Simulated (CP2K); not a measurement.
# CH2NOSn (SMILES O=C=[N][SnH2]): PM3, part 2 of 2

CP2K 2026.2. Earlier steps stand in the parts before.

## (3) The singlet anion

The input, run.inp:

```
&FORCE_EVAL
    METHOD QUICKSTEP
    &DFT
        CHARGE -1
        &QS
            METHOD PM3
            EPS_DEFAULT 1.0E-10
            &SE
                &COULOMB
                    CUTOFF [angstrom] 50
                    RC_RANGE [angstrom] 0
                &END COULOMB
                &EXCHANGE
                    CUTOFF [angstrom] 50
                    RC_RANGE [angstrom] 0
                &END EXCHANGE
            &END SE
        &END QS
        &POISSON
            PERIODIC NONE
            POISSON_SOLVER ANALYTIC
        &END POISSON
        &SCF
            SCF_GUESS ATOMIC
            EPS_SCF 1.0E-07
            MAX_SCF 80
            ADDED_MOS 2
            &DIAGONALIZATION
                ALGORITHM STANDARD
            &END DIAGONALIZATION
            &MIXING
                METHOD DIRECT_P_MIXING
                ALPHA 0.4
            &END MIXING
        &END SCF
        &PRINT
            &MOMENTS
                PERIODIC F
                REFERENCE COM
                MAX_MOMENT 1
            &END MOMENTS
            &MO ON
                ENERGIES T
                OCCUPATION_NUMBERS T
                NDIGITS 6
                &EACH
                    QS_SCF 0
                &END EACH
                ADD_LAST NUMERIC
            &END MO
            &HIRSHFELD OFF
            &END HIRSHFELD
        &END PRINT
    &END DFT
    &SUBSYS
        &CELL
            ABC 19.2 19.8 19.3
            PERIODIC NONE
        &END CELL
        &COORD
            SCALED T
            O    0.58420313   0.40432323   0.58534974
            C    0.55811458   0.45121717   0.55930311
            N    0.53411458   0.50091414   0.53293005
            Sn   0.44676562   0.53847475   0.48809585
            H    0.47769792   0.57750000   0.41465026
            H    0.41579688   0.59567677   0.54779534
        &END COORD
    &END SUBSYS
&END FORCE_EVAL

&GLOBAL
    PROJECT run
    RUN_TYPE ENERGY
    PRINT_LEVEL MEDIUM
&END GLOBAL
```

The run is started by

```console
OMP_NUM_THREADS=1 cp2k.psmp run.inp > run.out
```

Standard output:

```text
CP2K| version string:                                       CP2K version 2026.2
 CP2K| Input file name                                                   run.inp

 GLOBAL| Basis set file name                                           BASIS_SET
 GLOBAL| Potential file name                                           POTENTIAL
 GLOBAL| Coordinate file name                                      __STD_INPUT__
 GLOBAL| Method name                                                        CP2K
 GLOBAL| Project name                                                        run
 GLOBAL| Run type                                                         ENERGY
 GLOBAL| FFT library                                                       FFTW3
 GLOBAL| Diagonalization library                                       ScaLAPACK
 GLOBAL| Global print level                                               MEDIUM
 GLOBAL| Total number of message passing processes                             1
 GLOBAL| Number of threads for this process                                    1
 GLOBAL| CPU model name                                                  UNKNOWN

 CELL| Volume [angstrom^3]:                                          7337.088000
 CELL| Vector a [angstrom]:      19.200     0.000     0.000   |a| =    19.200000
 CELL| Vector b [angstrom]:       0.000    19.800     0.000   |b| =    19.800000
 CELL| Vector c [angstrom]:       0.000     0.000    19.300   |c| =    19.300000
 CELL| Angle (b,c), alpha [degree]:                                    90.000000
 CELL| Angle (a,c), beta  [degree]:                                    90.000000
 CELL| Angle (a,b), gamma [degree]:                                    90.000000
 CELL| Numerically orthorhombic:                                             YES
 CELL| Periodicity                                                          NONE

 GENERATE|  Preliminary Number of Bonds generated:                             0
 GENERATE|  Achieved consistency in connectivity generation.

                                   2008 - 2015

 SEMIEMPIRICAL|                             Coulomb Integral cutoff/taper values
 SEMIEMPIRICAL| Cutoff [a.u.]                                             94.486
 SEMIEMPIRICAL| Taper  [a.u.]                                             94.486
 SEMIEMPIRICAL| Range  [a.u.]                                              0.000

 SEMIEMPIRICAL|                            Exchange Integral cutoff/taper values
 SEMIEMPIRICAL| Cutoff [a.u.]                                             94.486
 SEMIEMPIRICAL| Taper  [a.u.]                                             94.486
 SEMIEMPIRICAL| Range  [a.u.]                                              0.000

 ATOMIC KIND INFORMATION

  1. Atomic kind: O                                     Number of atoms:       1

     Orbital Basis Set                                             Oxygen_STO-6G

       Number of orbital shell sets:                                           2
       Number of orbital shells:                                               2
       Number of primitive Cartesian functions:                               12
       Number of Cartesian basis functions:                                    4
       Number of spherical basis functions:                                    4
       Norm type:                                                              2

     AE Potential information for                                         Oxygen
       Gaussian exponent of the core charge distribution:               3.753049
       Electronic configuration (s p d ...):                       2   4   0   0

  2. Atomic kind: C                                     Number of atoms:       1

     Orbital Basis Set                                             Carbon_STO-6G

       Number of orbital shell sets:                                           2
       Number of orbital shells:                                               2
       Number of primitive Cartesian functions:                               12
       Number of Cartesian basis functions:                                    4
       Number of spherical basis functions:                                    4
       Norm type:                                                              2

     AE Potential information for                                         Carbon
       Gaussian exponent of the core charge distribution:               3.373250
       Electronic configuration (s p d ...):                       2   2   0   0

  3. Atomic kind: N                                     Number of atoms:       1

     Orbital Basis Set                                           Nitrogen_STO-6G

       Number of orbital shell sets:                                           2
       Number of orbital shells:                                               2
       Number of primitive Cartesian functions:                               12
       Number of Cartesian basis functions:                                    4
       Number of spherical basis functions:                                    4
       Norm type:                                                              2

     AE Potential information for                                       Nitrogen
       Gaussian exponent of the core charge distribution:               3.555556
       Electronic configuration (s p d ...):                       2   3   0   0

  4. Atomic kind: Sn                                    Number of atoms:       1

     Orbital Basis Set                                                Tin_STO-6G

       Number of orbital shell sets:                                           2
       Number of orbital shells:                                               2
       Number of primitive Cartesian functions:                               12
       Number of Cartesian basis functions:                                    4
       Number of spherical basis functions:                                    4
       Norm type:                                                              2

     AE Potential information for                                            Tin
       Gaussian exponent of the core charge distribution:               1.005986
       Electronic configuration (s p d ...):                       2   2   0   0

  5. Atomic kind: H                                     Number of atoms:       2

     Orbital Basis Set                                           Hydrogen_STO-6G

       Number of orbital shell sets:                                           1
       Number of orbital shells:                                               1
       Number of primitive Cartesian functions:                                6
       Number of Cartesian basis functions:                                    1
       Number of spherical basis functions:                                    1
       Norm type:                                                              2

     AE Potential information for                                       Hydrogen
       Gaussian exponent of the core charge distribution:              12.500000
       Electronic configuration (s p d ...):                       1   0   0   0

 MOLECULE KIND INFORMATION

 All atoms are their own molecule, skipping detailed information

 TOTAL NUMBERS AND MAXIMUM NUMBERS

  Total number of            - Atomic kinds:                                   5
                             - Atoms:                                          6
                             - Shell sets:                                    10
                             - Shells:                                        10
                             - Primitive Cartesian functions:                 60
                             - Cartesian basis functions:                     18
                             - Spherical basis functions:                     18

  Maximum angular momentum of the orbital basis functions:                     1

 MODULE QUICKSTEP: ATOMIC COORDINATES IN ANGSTROM

   Atom Kind Element         X             Y             Z       Z(eff)     Mass
      1    1 O     8     11.216700      8.005600     11.297250   6.0000  15.9994
      2    2 C     6     10.715800      8.934100     10.794550   4.0000  12.0107
      3    3 N     7     10.255000      9.918100     10.285550   5.0000  14.0067
      4    4 Sn   50      8.577900     10.661800      9.420250   4.0000 118.7100
      5    5 H     1      9.171800     11.434500      8.002750   1.0000   1.0079
      6    5 H     1      7.983300     11.794400     10.572450   1.0000   1.0079

 SCF PARAMETERS         Density guess:                                    ATOMIC
                        --------------------------------------------------------
                        max_scf:                                              80
                        max_scf_history:                                       0
                        max_diis:                                              4
                        --------------------------------------------------------
                        eps_scf:                                        1.00E-07
                        eps_scf_history:                                0.00E+00
                        eps_diis:                                       1.00E-01
                        eps_eigval:                                     1.00E-05
                        --------------------------------------------------------
                        level_shift [a.u.]:                             0.000000
                        added MOs                                         2    0
                        --------------------------------------------------------
                        Mixing method:                           DIRECT_P_MIXING
                        --------------------------------------------------------
                        No outer SCF

 PW_GRID| Information for grid number                                          1
 PW_GRID| Cutoff [a.u.]                                                      1.0
 PW_GRID| spherical cutoff:                                                   NO
 PW_GRID|   Bounds   1             -9       8                Points:          18
 PW_GRID|   Bounds   2             -9       8                Points:          18
 PW_GRID|   Bounds   3             -9       8                Points:          18
 PW_GRID| Volume element (a.u.^3)   8.490         Volume (a.u.^3)     49513.1247
 PW_GRID| Grid span                                                    FULLSPACE

 POISSON| Solver                                                        ANALYTIC
 POISSON| Periodicity                                                       NONE

 Extrapolation method: initial_guess

 Number of electrons:                                                         22
 Number of occupied orbitals:                                                 11
 Number of molecular orbitals:                                                13

 Number of orbital functions:                                                 18
 Number of independent orbital functions:                                     18

 SCF WAVEFUNCTION OPTIMIZATION

  Step     Update method      Time    Convergence         Total energy    Change
  ------------------------------------------------------------------------------
     1 P_Mix/Diag. 0.40E+00    0.0     0.62815538       -20.7939122587 -2.08E+01
     2 P_Mix/Diag. 0.40E+00    0.0     0.40327509       -22.2711413312 -1.48E+00
     3 P_Mix/Diag. 0.40E+00    0.0     0.25695633       -23.3530766120 -1.08E+00
     4 P_Mix/Diag. 0.40E+00    0.0     0.16253982       -24.0777801159 -7.25E-01
     5 P_Mix/Diag. 0.40E+00    0.0     0.10310305       -24.5414338257 -4.64E-01
     6 P_Mix/Diag. 0.40E+00    0.0     0.06590108       -24.8307745380 -2.89E-01
     7 DIIS/Diag.  0.34E-02    0.0     0.06755297       -25.0088073998 -1.78E-01
     8 DIIS/Diag.  0.69E-03    0.0     0.00644679       -25.2846744002 -2.76E-01
     9 DIIS/Diag.  0.11E-02    0.0     0.01918817       -25.2846451706  2.92E-05
    10 DIIS/Diag.  0.13E-02    0.0     0.01202426       -25.2846378343  7.34E-06
    11 DIIS/Diag.  0.47E-03    0.0     0.00335451       -25.2846794763 -4.16E-05
    12 DIIS/Diag.  0.84E-04    0.0     0.00059607       -25.2846881075 -8.63E-06
    13 DIIS/Diag.  0.42E-04    0.0     0.00035516       -25.2846882652 -1.58E-07
    14 DIIS/Diag.  0.36E-04    0.0     0.00038726       -25.2846883178 -5.26E-08
    15 DIIS/Diag.  0.19E-04    0.0     0.00030220       -25.2846883588 -4.10E-08
    16 DIIS/Diag.  0.56E-05    0.0     0.00009894       -25.2846883748 -1.60E-08
    17 DIIS/Diag.  0.20E-05    0.0     0.00002502       -25.2846883765 -1.78E-09
    18 DIIS/Diag.  0.95E-06    0.0     0.00000621       -25.2846883767 -1.75E-10
    19 DIIS/Diag.  0.40E-06    0.0     0.00000236       -25.2846883767 -3.19E-11
    20 DIIS/Diag.  0.25E-06    0.0     0.00000117       -25.2846883768 -7.80E-12
    21 DIIS/Diag.  0.20E-06    0.0     0.00000094       -25.2846883768 -1.43E-12
    22 DIIS/Diag.  0.16E-06    0.0     0.00000049       -25.2846883768 -6.68E-13
    23 DIIS/Diag.  0.13E-06    0.0     0.00000028       -25.2846883768 -3.27E-13
    24 DIIS/Diag.  0.14E-06    0.0     0.00000048       -25.2846883768  1.24E-13
    25 DIIS/Diag.  0.12E-06    0.0     0.00000034       -25.2846883768 -2.66E-13
    26 DIIS/Diag.  0.11E-06    0.0     0.00000021       -25.2846883768 -1.81E-13
    27 DIIS/Diag.  0.10E-06    0.0     0.00000015       -25.2846883768 -7.82E-14
    28 DIIS/Diag.  0.98E-07    0.0     0.00000024       -25.2846883768 -4.97E-14
    29 DIIS/Diag.  0.90E-07    0.0     0.00000019       -25.2846883768 -1.14E-13
    30 DIIS/Diag.  0.85E-07    0.0     0.00000016       -25.2846883768 -6.75E-14
    31 DIIS/Diag.  0.80E-07    0.0     0.00000015       -25.2846883768 -7.82E-14
    32 DIIS/Diag.  0.76E-07    0.0     0.00000015       -25.2846883768 -1.78E-14
    33 DIIS/Diag.  0.71E-07    0.0     0.00000014       -25.2846883768 -7.11E-14
    34 DIIS/Diag.  0.67E-07    0.0     0.00000012       -25.2846883768 -3.55E-15
    35 DIIS/Diag.  0.63E-07    0.0     0.00000012       -25.2846883768 -5.68E-14
    36 DIIS/Diag.  0.59E-07    0.0     0.00000011       -25.2846883768 -1.42E-14
    37 DIIS/Diag.  0.55E-07    0.0     0.00000010       -25.2846883768 -4.97E-14
    38 DIIS/Diag.  0.52E-07    0.0     0.00000009       -25.2846883768 -1.07E-14

  *** SCF run converged in    38 steps ***

  Core-core repulsion energy [eV]:                           1016.78516063029019
  Core Hamiltonian energy [eV]:                             -1120.31212050609565
  Two-electron integral energy [eV]:                        -1169.00880247491250
  Electronic energy [eV]:                                   -1704.81652174355213

  Total energy [eV]:                                         -688.03136111326182

  Atomic reference energy [eV]:                               685.76327789508719
  Heat of formation [kcal/mol]:                               -52.30324568341962

 MO| EIGENVALUES AND OCCUPATION NUMBERS
 MO|
 MO|  Index      Eigenvalue [a.u.]        Eigenvalue [eV]             Occupation
 MO|      1              -1.238677             -33.706123               2.000000
 MO|      2              -0.949970             -25.849993               2.000000
 MO|      3              -0.519531             -14.137161               2.000000
 MO|      4              -0.445952             -12.134966               2.000000
 MO|      5              -0.425656             -11.582680               2.000000
 MO|      6              -0.416649             -11.337597               2.000000
 MO|      7              -0.325666              -8.861825               2.000000
 MO|      8              -0.287869              -7.833301               2.000000
 MO|      9              -0.232112              -6.316100               2.000000
 MO|     10              -0.202946              -5.522442               2.000000
 MO|     11              -0.121210              -3.298294               2.000000
 MO|     12               0.147734               4.020053               0.000000
 MO|     13               0.196178               5.338273               0.000000
 MO| Sum:                                                              22.000000
 MO| E(Fermi):           -0.121210 a.u.         -3.298294 eV
 MO| Band gap:            0.268944 a.u.          7.318347 eV

 POPULATION ANALYSIS

  # Atom   Element   Kind        Atomic population                    Net charge
       1      O         1                 6.383984                     -0.383984
       2      C         2                 3.778547                      0.221453
       3      N         3                 5.258741                     -0.258741
       4      Sn        4                 4.430392                     -0.430392
       5      H         5                 1.072819                     -0.072819
       6      H         5                 1.075517                     -0.075517
 # Total charge                          22.000000                     -1.000000

 SE_DIPOLE| Dipole type                                             non-periodic
 SE_DIPOLE| Moment [a.u.]          -0.25061641      -1.15883133       0.07935945
 SE_DIPOLE| Moment [Debye]         -0.63700333      -2.94545517       0.20171159
 SE_DIPOLE| Derivative [a.u.]       0.00000000       0.00000000       0.00000000

 ENERGY| Total FORCE_EVAL ( QS ) energy [hartree]            -25.284688376754051

 MEMORY| Estimated peak process memory [MiB]                                 138

 -------------------------------------------------------------------------------
 ----                             MULTIGRID INFO                            ----
 -------------------------------------------------------------------------------
 total grid count     :          2970              cutoff [a.u.]            1.00

 -------------------------------------------------------------------------------
 -                                                                             -
 -                                T I M I N G                                  -
 -                                                                             -
 -------------------------------------------------------------------------------
 SUBROUTINE                       CALLS  ASD         SELF TIME        TOTAL TIME
                                MAXIMUM       AVERAGE  MAXIMUM  AVERAGE  MAXIMUM
 CP2K                                 1  1.0    0.002    0.002    0.040    0.040
 qs_energies                          1  2.0    0.000    0.000    0.034    0.034
 scf_env_do_scf                       1  3.0    0.000    0.000    0.033    0.033
 scf_env_do_scf_inner_loop           38  4.0    0.001    0.001    0.033    0.033
 qs_scf_new_mos                      38  5.0    0.000    0.000    0.024    0.024
 calculate_dm_sparse                 38  6.0    0.000    0.000    0.015    0.015
 cp_dbcsr_plus_fm_fm_t               38  7.0    0.000    0.000    0.015    0.015
 dbcsr_multiply_generic              38  8.0    0.001    0.001    0.011    0.011
 qs_ks_update_qs_env                 38  5.0    0.000    0.000    0.007    0.007
 rebuild_ks_matrix                   38  6.0    0.000    0.000    0.006    0.006
 build_se_fock_matrix                38  7.0    0.000    0.000    0.006    0.006
 make_m2s                            76  9.0    0.000    0.000    0.006    0.006
 build_fock_matrix_coulomb           38  8.0    0.001    0.001    0.005    0.005
 dbcsr_finalize                     659 10.3    0.001    0.001    0.004    0.004
 dbcsr_complete_redistribute        114  8.3    0.002    0.002    0.003    0.003
 -------------------------------------------------------------------------------

 -------------------------------------------------------------------------------
```

Run time: 0.22 s. Hardware: 1 thread of Arm Neoverse V2, shared host.

## (4) What came out

The summary covers parts 1 to 2.

Level: PM3.

| quantity | value |
| --- | --- |
| doublet CH2NOSn: total energy | -25.17419 Eh |
| doublet CH2NOSn: dipole moment | 2.83 D |
| doublet CH2NOSn: heat of formation | 17.0 kcal/mol |
| singlet anion: total energy | -25.28469 Eh |
| singlet anion: HOMO energy | -3.30 eV |
| singlet anion: LUMO energy | 4.02 eV |
| singlet anion: HOMO–LUMO gap | 7.32 eV |
| singlet anion: heat of formation | -52.3 kcal/mol |
| vertical electron affinity (to the singlet anion) | 3.007 eV |

What this shows: At fixed nuclei the extra electron is bound by 3.01 eV (69 kcal/mol). A minimal valence basis can't be trusted even for the sign of an electron affinity.
